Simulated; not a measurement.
CH3NSSn, SMILES S=[C]1[NH][SnH2]1, a geometry optimisation

Program: an electronic-structure code, Python API.

At the Python prompt:
```pycon
>>> import dft as az
>>> import numpy as np
>>> geometry_ang = [
...     ('S', [-1.4822, -2.2643, 0.4719]),
...     ('C', [-0.5114, -0.9696, 0.2409]),
...     ('N', [0.8831, -0.4114, 0.3972]),
...     ('Sn', [-0.2189, 0.9028, -0.4425]),
...     ('H', [1.8881, -0.602, 0.7313]),
...     ('H', [-0.6472, 2.2045, 0.6816]),
...     ('H', [0.1497, 1.0719, -2.1261]),
... ]
>>> mol = az.Crystal.molecule()
>>> for symbol, xyz in geometry_ang:
...     mol = mol.atom(symbol, xyz)
...
>>> job = (
...     mol.calculation()
...     .basis(gaussian='def2-SVP')
...     .functional('r2scan')
... )
>>> symbols = [site.symbol for site in mol.cartesian_sites]
>>> start = np.array([site.position_ang for site in mol.cartesian_sites], dtype=float)
>>> data = job.relax(force_tolerance=0.01).run(threads=1, backend='cpu').report
>>> end = np.array(data['positions_ang'])
>>> for key in ('converged', 'free_energy_ev', 'reference_energy_ev', 'n_frozen', 'n_occupied', 'n_virtual'):
...     print(f'{key:22s} {data[key]}')
...
converged              True
free_energy_ev         -19236.036967106345
reference_energy_ev    -19236.036967106345
n_frozen               0
n_occupied             [27, 27]
n_virtual              [60, 60]
>>> print('final positions (A) and the move of each atom')
final positions (A) and the move of each atom
>>> for symbol, xyz, old in zip(symbols, end, start):
...     print(f'{symbol:2s} {xyz[0]:10.5f} {xyz[1]:10.5f} {xyz[2]:10.5f}   {np.linalg.norm(xyz - old):7.4f}')
...
S    -0.93391   -2.97127    0.91130    0.9967
C    -0.24496   -1.61910    0.56222    0.7721
N     0.19126   -0.51703    0.24331    0.7166
Sn   -0.83073    1.47633   -0.82874    0.9233
H     1.15576   -0.21297    0.38688    0.8979
H     0.04778    2.33542    0.47014    0.7381
H     0.67599    1.44052   -1.79080    0.7248
>>> charges = data['charge_distribution']
>>> dipole = np.array(charges['dipole_moment_e_ang']) * 4.803205
>>> print('dipole (D): {:.3f} {:.3f} {:.3f}, length {:.3f}'.format(*dipole, np.linalg.norm(dipole)))
dipole (D): 1.104 -2.473 1.283, length 2.997
>>> print('atom  Mulliken   Lowdin')
atom  Mulliken   Lowdin
>>> for symbol, m, l in zip(symbols, charges['mulliken_charges_e'], charges['lowdin_charges_e']):
...     print(f'{symbol:4s} {m:9.3f} {l:8.3f}')
...
S       -0.008    0.290
C        0.088   -0.263
N       -0.183    0.122
Sn       0.203    0.041
H        0.230    0.083
H       -0.165   -0.136
H       -0.166   -0.136
>>> with open('ch3nssn_opt.xyz', 'w') as handle:
...     handle.write(f'{len(symbols)}\nrelaxed CH3NSSn\n')
...     handle.writelines(f'{s:2s} {x:11.6f} {y:11.6f} {z:11.6f}\n' for s, (x, y, z) in zip(symbols, end))
...
18
```

It writes `ch3nssn_opt.xyz`:
```text
7
relaxed CH3NSSn
S    -0.933908   -2.971274    0.911298
C    -0.244959   -1.619096    0.562219
N     0.191260   -0.517032    0.243312
Sn   -0.830728    1.476332   -0.828743
H     1.155765   -0.212967    0.386877
H     0.047780    2.335422    0.470139
H     0.675990    1.440517   -1.790801
```

Caveats:
- Total energies depend on the basis set; only differences at equal settings carry meaning.
- The end point is the stationary point reached from this start; no frequency run checks that it is a minimum, and the basis set is modest.
- def2 sets replace the cores of elements past krypton by effective core potentials.
- The Löwdin charges here are taken after orthogonalising the functions within each atom; they differ from plain Löwdin charges, and their signs can be unphysical.
- The bonding changed during the relaxation, so the end is another isomer than the start names.
- Hardware and time: 94 s on 1 thread of Intel(R) Xeon(R) Platinum 8259CL CPU @ 2.50GHz (Skylake/Cascade Lake) (shared host), peak memory 0.24 GiB.
